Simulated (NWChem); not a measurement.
**C2H7N (dimethylamine) at PBE/aug-cc-pVDZ**

Aim: the electronic atomisation energy of C2H7N (dimethylamine) at PBE/aug-cc-pVDZ, from 4 runs. 

The calculation is run with NWChem 7.3.0.

## (1) The structure to begin with

C2H7N has 10 atoms, charge 0, and is taken as a singlet. As SMILES, `CNC`. The coordinates come from a PBE0-D4/def2-TZVP relaxation.

Bond lengths: C1–N2 1.445 Å, N2–C3 1.445 Å, C1–H4 1.092 Å, C1–H5 1.094 Å, C1–H6 1.104 Å, N2–H7 1.011 Å, C3–H8 1.094 Å, C3–H9 1.092 Å, C3–H10 1.104 Å. Some angles: C1–N2–C3 112.8°, C1–N2–H7 109.8°, C3–N2–H7 109.8°, N2–C1–H4 110.0°, N2–C1–H5 109.4°, N2–C1–H6 114.0°, N2–C3–H8 109.4°, N2–C3–H9 110.0°, N2–C3–H10 114.0°, H4–C1–H5 107.5°.

## (2) A single-point energy at PBE/aug-cc-pVDZ (run 1)

Input file calc.xyz:

```xyz
10
C2H7N
C     -0.856700     0.407300    -0.748800
N     -0.459900    -0.174400     0.512500
C      0.945800    -0.503900     0.558500
H     -1.910600     0.690500    -0.714000
H     -0.740700    -0.334800    -1.544500
H     -0.268400     1.295100    -1.038900
H     -0.689100     0.456900     1.268600
H      1.158300    -1.294800    -0.167100
H      1.207400    -0.885700     1.547500
H      1.613700     0.343700     0.326200
```

Input file calc.nw:

```
start calc
title "C2H7N"
memory 2200 mb
charge 0

geometry noautosym nocenter noautoz
   load format xyz calc.xyz
end

basis spherical bse
   C library aug-cc-pVDZ
   N library aug-cc-pVDZ
   H library aug-cc-pVDZ
end

dft
   xc xpbe96 cpbe96
   grid fine
   convergence energy 1e-08
   iterations 100
   mulliken
   noprint "final vectors analysis"
end

task dft energy
```

Run with:

```
$ nwchem calc.nw > calc.out
```

The log of the run:

```text
Northwest Computational Chemistry Package (NWChem) 7.3.0
             --------------------------------------------------------

           Job information
           ---------------

    nwchem branch   = 7.3.0
    use scalapack   = T
    input           = calc.nw
    prefix          = calc.
    data base       = ./calc.db
    status          = startup
    nproc           =        1

           Memory information
           ------------------

    heap     =     72089594 doubles =      550.0 Mbytes
    stack    =     72089599 doubles =      550.0 Mbytes
    global   =    144179200 doubles =     1100.0 Mbytes (distinct from heap & stack)
    total    =    288358393 doubles =     2200.0 Mbytes
    verify   = yes
    hardfail = no

[... 37 lines left out ...]
            Nuclear Dipole moment (a.u.)
[... 100 lines left out ...]
          Convergence on energy requested:  1.00D-08
[... 21 lines left out ...]
          Spatial weights used:  Erf1
[... 4 lines left out ...]
          total energy or number of iterations.
[... 28 lines left out ...]
 2-e energy   =     124.933780
[... 56 lines left out ...]
      One electron energy =     -348.132555513829
[... 2 lines left out ...]
 Nuclear repulsion energy =       84.520065298924
[... 29 lines left out ...]
 center of mass
 --------------
 x =  -0.20958726 y =  -0.13958955 z =   0.19159249

 moments of inertia (a.u.)
 ------------------
         114.895965960028          46.173404172619         -54.955744186672
          46.173404172619         192.983376515002          34.814304282314
         -54.955744186672          34.814304282314         151.732238145531

     Multipole analysis of the density
     ---------------------------------

     L   x y z        total         alpha         beta         nuclear
     -   - - -        -----         -----         ----         -------
     0   0 0 0     -0.000000    -13.000000    -13.000000     26.000000

     1   1 0 0      0.137468      2.255241      2.255241     -4.373015
[... 8 lines of this table left out ...]
     2   0 0 2    -14.970619    -34.602823    -34.602823     54.235026

 Task  times  cpu:       62.3s     wall:       62.3s
 Total times  cpu:       62.3s     wall:       62.3s
```

It took 63 s on 1 thread of Intel Xeon Platinum 8259CL at 2.50GHz (Skylake/Cascade Lake), shared host; peak memory 0.12 GiB.

## (3) The C atom, same level (run 2)

Input file c.nw:

```
start c
title "C"
memory 2200 mb
geometry units au noautosym nocenter noautoz
   C   0.00000000  0.00000000  0.00000000
end
basis spherical bse
   * library aug-cc-pVDZ
end
dft
   xc xpbe96 cpbe96
   mult 3
   grid fine
   convergence energy 1e-08
   maxiter 100
   mulliken
   noprint "final vectors analysis"
end
task dft energy
```

Run the same way, it converges to -37.79112 Eh (log not shown).

Run 3 isn't shown in full; the table further down has it.

## (4) The N atom at the same level (run 4)

Input file mymol.nw:

```
START mymol
memory 2200 mb

GEOMETRY units angstrom noautosym nocenter noautoz
 N     0.000000    0.000000    0.000000
END

BASIS "ao basis" spherical bse
 * library aug-cc-pVDZ
END

DFT
 xc xpbe96 cpbe96
 mult 4
 grid fine
 convergence energy 1e-08
 maxiter 100
 mulliken
 print low
END

TASK dft energy
```

Run the same way, it converges to -54.52260 Eh (log not shown).

## (5) All runs side by side

| run | level | partner | energy (Eh) | wall time |
| --- | --- | --- | --- | --- |
| 1 | PBE/aug-cc-pVDZ | base | -134.989498 | 63 s |
| 2 | UPBE/aug-cc-pVDZ | atoms | -37.791119 | 1.1 s |
| 3 | UPBE/aug-cc-pVDZ | atoms | -0.499224 | 0.87 s |
| 4 | UPBE/aug-cc-pVDZ | atoms | -54.522600 | 1.1 s |

## (6) Summary of results

Level: PBE/aug-cc-pVDZ.

| quantity | value |
| --- | --- |
| N atom: total energy | -54.52260 Eh |
| N atom: ⟨S²⟩ | 3.752 |
| electronic atomisation energy | 37.826 eV |

Taking the molecule apart into free atoms costs 37.83 eV (3650 kJ/mol), before zero-point energy and without spin-orbit coupling. All runs together took 66 s, the longest 63 s.
